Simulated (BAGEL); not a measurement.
# UHF/6-31G(d) (density fitting with qzvpp-jkfit, spherical functions) run of SiHSClF (SMILES F[SiH]([S])Cl)

What is the vertical ionisation energy of SiHSClF at UHF/6-31G* (density fitting with qzvpp-jkfit, spherical functions)? 

Program for the calculation: BAGEL 1.2.2.

32 further runs of the same task are left out: 1 that didn't finish, 31 set aside as unsound or not needed.

### Step 1. The structure to begin with

The species is SiHSClF (5 atoms), meant as a doublet with charge 0. As SMILES, `F[SiH]([S])Cl`. The coordinates come from a PBE0-D4/def2-TZVP relaxation.

Bond lengths: F1–Si2 1.586 Å, Si2–S3 2.101 Å, Si2–Cl4 2.036 Å, Si2–H5 1.473 Å. Angles: F1–Si2–S3 112.6°, F1–Si2–Cl4 108.5°, S3–Si2–Cl4 104.7°, F1–Si2–H5 106.8°, S3–Si2–H5 113.2°, Cl4–Si2–H5 111.1°.

### Step 2. A single-point energy at UHF/6-31G(d) (density fitting with qzvpp-jkfit, spherical functions)

File calc.json:

```json
{ "bagel": [

{
  "title": "molecule",
  "basis": "6-31gs.json",
  "df_basis": "qzvpp-jkfit",
  "angstrom": "true",
  "geometry": [
    { "atom": "F", "xyz": [    0.063800,   -0.754400,    1.465300 ] },
    { "atom": "Si", "xyz": [    0.139200,   -0.051800,    0.044900 ] },
    { "atom": "S", "xyz": [   -0.590500,    1.918200,    0.079800 ] },
    { "atom": "Cl", "xyz": [   -1.102000,   -1.040800,   -1.230100 ] },
    { "atom": "H", "xyz": [    1.539400,   -0.144800,   -0.401400 ] }
  ]
},
{ "title": "uhf", "nopen": 1 },
{ "title": "print", "file": "orbitals.molden", "orbitals": "true" }

]}
```

The basis set 6-31G* is read from a file made from the Basis Set Exchange's data (not shown).

Started as:

```console
BAGEL_NUM_THREADS=1 BAGEL calc.json > calc.out
```

The log of the run:

```text
* using 1 threads per process

  ===============================================================
  ===============================================================

  *** Geometry ***

  { "atom" : "F", "xyz" : [      0.120565,     -1.425609,      2.769016 ] },
  { "atom" : "Si", "xyz" : [      0.263050,     -0.097888,      0.084849 ] },
  { "atom" : "S", "xyz" : [     -1.115883,      3.624873,      0.150800 ] },
  { "atom" : "Cl", "xyz" : [     -2.082478,     -1.966827,     -2.324552 ] },
  { "atom" : "H", "xyz" : [      2.909044,     -0.273632,     -0.758536 ] },

  Number of auxiliary basis functions:      479

  Since a DF basis is specified, we compute 2- and 3-index integrals:
    o Being stored without compression. Storage requirement is 0.019 GB

  Number of basis functions:       70
  Number of electrons      :       57

    * METHOD: MOLECULE                             0.34

  *** Open-shell HF ***

  === Nuclear Repulsion ===
   269.3000733684

      * DIIS with orbital gradients will be used.

  === UHF iteration (6-31gs.json) ===
      0      -1245.89111209          0.03604680           0.18
      1      -1245.99787421          0.02289426           0.21
      2      -1246.03036374          0.01396195           0.20
      3      -1246.04845936          0.00086542           0.20
      4      -1246.04876440          0.00032854           0.21
      5      -1246.04881941          0.00014134           0.19
      6      -1246.04885091          0.00010397           0.16
      7      -1246.04887742          0.00008148           0.26
      8      -1246.04890042          0.00007122           0.19
      9      -1246.04891378          0.00006928           0.19
     10      -1246.04892879          0.00006782           0.16
     11      -1246.04896670          0.00006415           0.16
     12      -1246.04906756          0.00005336           0.14
     13      -1246.04915749          0.00004314           0.14
     14      -1246.04917741          0.00003167           0.14
     15      -1246.04921689          0.00004887           0.16
     16      -1246.04922429          0.00001648           0.15
     17      -1246.04922646          0.00000493           0.16
     18      -1246.04922671          0.00000287           0.16
     19      -1246.04922674          0.00000127           0.15
     20      -1246.04922675          0.00000079           0.17
     21      -1246.04922675          0.00000055           0.16
     22      -1246.04922676          0.00000038           0.14
     23      -1246.04922676          0.00000030           0.13
     24      -1246.04922676          0.00000026           0.14
     25      -1246.04922676          0.00000023           0.15
     26      -1246.04922676          0.00000021           0.18
     27      -1246.04922676          0.00000018           0.17
     28      -1246.04922676          0.00000011           0.21
     29      -1246.04922676          0.00000005           0.15
     30      -1246.04922676          0.00000004           0.13
     31      -1246.04922676          0.00000003           0.14
     32      -1246.04922676          0.00000002           0.14
     33      -1246.04922676          0.00000001           0.14
     34      -1246.04922676          0.00000001           0.14
    * SCF iteration converged.

    * S^2 (UHF) is 0.7573

    * Permanent dipole moment:
           (   -0.548393,    -0.182569,     0.109066) a.u.

    * METHOD: UHF                                  6.08

    * METHOD: PRINT                                0.02

  ===============================================================
```

Wall time 8.1 s (1 thread of AMD EPYC 7R13 (Zen 3), shared host); peak memory 0.1 GiB.

### Step 3. The singlet cation at the same level

File input.json:

```json
{ "bagel" : [

{
  "title" : "molecule",
  "basis" : "6-31gs.json",
  "df_basis" : "qzvpp-jkfit",
  "angstrom" : true,
  "geometry" : [
    { "atom" : "F", "xyz" : [       0.063800,      -0.754400,       1.465300 ] },
    { "atom" : "Si", "xyz" : [       0.139200,      -0.051800,       0.044900 ] },
    { "atom" : "S", "xyz" : [      -0.590500,       1.918200,       0.079800 ] },
    { "atom" : "Cl", "xyz" : [      -1.102000,      -1.040800,      -1.230100 ] },
    { "atom" : "H", "xyz" : [       1.539400,      -0.144800,      -0.401400 ] }
  ]
},

{
  "title" : "hf",
  "charge" : 1
},

{
  "title" : "print",
  "file" : "orbitals.molden",
  "orbitals" : true
}

]}
```

The basis set 6-31G* is read from a file made from the Basis Set Exchange's data (not shown).

Started as:

```console
BAGEL_NUM_THREADS=1 BAGEL input.json > input.out
```

The log of the run:

```text
* using 1 threads per process

  ===============================================================
  ===============================================================

  *** Geometry ***

  { "atom" : "F", "xyz" : [      0.120565,     -1.425609,      2.769016 ] },
  { "atom" : "Si", "xyz" : [      0.263050,     -0.097888,      0.084849 ] },
  { "atom" : "S", "xyz" : [     -1.115883,      3.624873,      0.150800 ] },
  { "atom" : "Cl", "xyz" : [     -2.082478,     -1.966827,     -2.324552 ] },
  { "atom" : "H", "xyz" : [      2.909044,     -0.273632,     -0.758536 ] },

  Number of auxiliary basis functions:      479

  Since a DF basis is specified, we compute 2- and 3-index integrals:
    o Being stored without compression. Storage requirement is 0.019 GB

  Number of basis functions:       70
  Number of electrons      :       57

    * METHOD: MOLECULE                             0.22

  *** RHF ***

  === Nuclear Repulsion ===
   269.3000733684

      * DIIS with orbital gradients will be used.

  === RHF iteration (6-31gs.json) ===
      0      -1245.40825107          0.02026030           0.08
      1      -1245.55020490          0.01303858           0.06
      2      -1245.61568840          0.00148699           0.06
      3      -1245.61784621          0.00056613           0.07
      4      -1245.61825214          0.00025874           0.07
      5      -1245.61842842          0.00015931           0.07
      6      -1245.61853182          0.00012557           0.07
      7      -1245.61862596          0.00010485           0.09
      8      -1245.61872667          0.00009402           0.08
      9      -1245.61878486          0.00009073           0.07
     10      -1245.61884243          0.00008813           0.06
     11      -1245.61900890          0.00007946           0.06
     12      -1245.61935850          0.00006145           0.07
     13      -1245.61945476          0.00005015           0.07
     14      -1245.61952346          0.00003267           0.08
     15      -1245.61956620          0.00001922           0.07
     16      -1245.61956860          0.00001124           0.08
     17      -1245.61956929          0.00000717           0.07
     18      -1245.61957095          0.00000340           0.07
     19      -1245.61957137          0.00000123           0.07
     20      -1245.61957139          0.00000052           0.07
     21      -1245.61957139          0.00000032           0.07
     22      -1245.61957139          0.00000025           0.16
     23      -1245.61957139          0.00000017           0.07
     24      -1245.61957139          0.00000011           0.06
     25      -1245.61957139          0.00000007           0.06
     26      -1245.61957139          0.00000005           0.06
     27      -1245.61957139          0.00000003           0.06
     28      -1245.61957139          0.00000002           0.07
     29      -1245.61957139          0.00000001           0.07
     30      -1245.61957139          0.00000001           0.07
    * SCF iteration converged.

    * Permanent dipole moment:
           (   -0.443176,    -2.221153,     0.088095) a.u.

    * METHOD: HF                                   2.43

    * METHOD: PRINT                                0.02

  ===============================================================
```

Wall time 4.5 s (1 thread of AMD EPYC 7R13 (Zen 3), shared host); peak memory 0.099 GiB.

### Step 4. Outcome

At UHF/6-31G* (density fitting with qzvpp-jkfit, spherical functions):

```
                                          quantity           value
                     doublet SiHSClF: total energy  -1246.04923 Eh
                    doublet SiHSClF: dipole moment          1.50 D
                             doublet SiHSClF: ⟨S²⟩           0.757
                      singlet cation: total energy  -1245.61957 Eh
                       singlet cation: HOMO energy       -18.37 eV
                       singlet cation: LUMO energy       -10.37 eV
                     singlet cation: HOMO–LUMO gap         8.00 eV
vertical ionisation energy (to the singlet cation)       11.692 eV
```

In words: The vertical ionisation energy comes to 11.69 eV (270 kcal/mol). Only the singlet of the ionised species was computed; a triplet could lie lower.
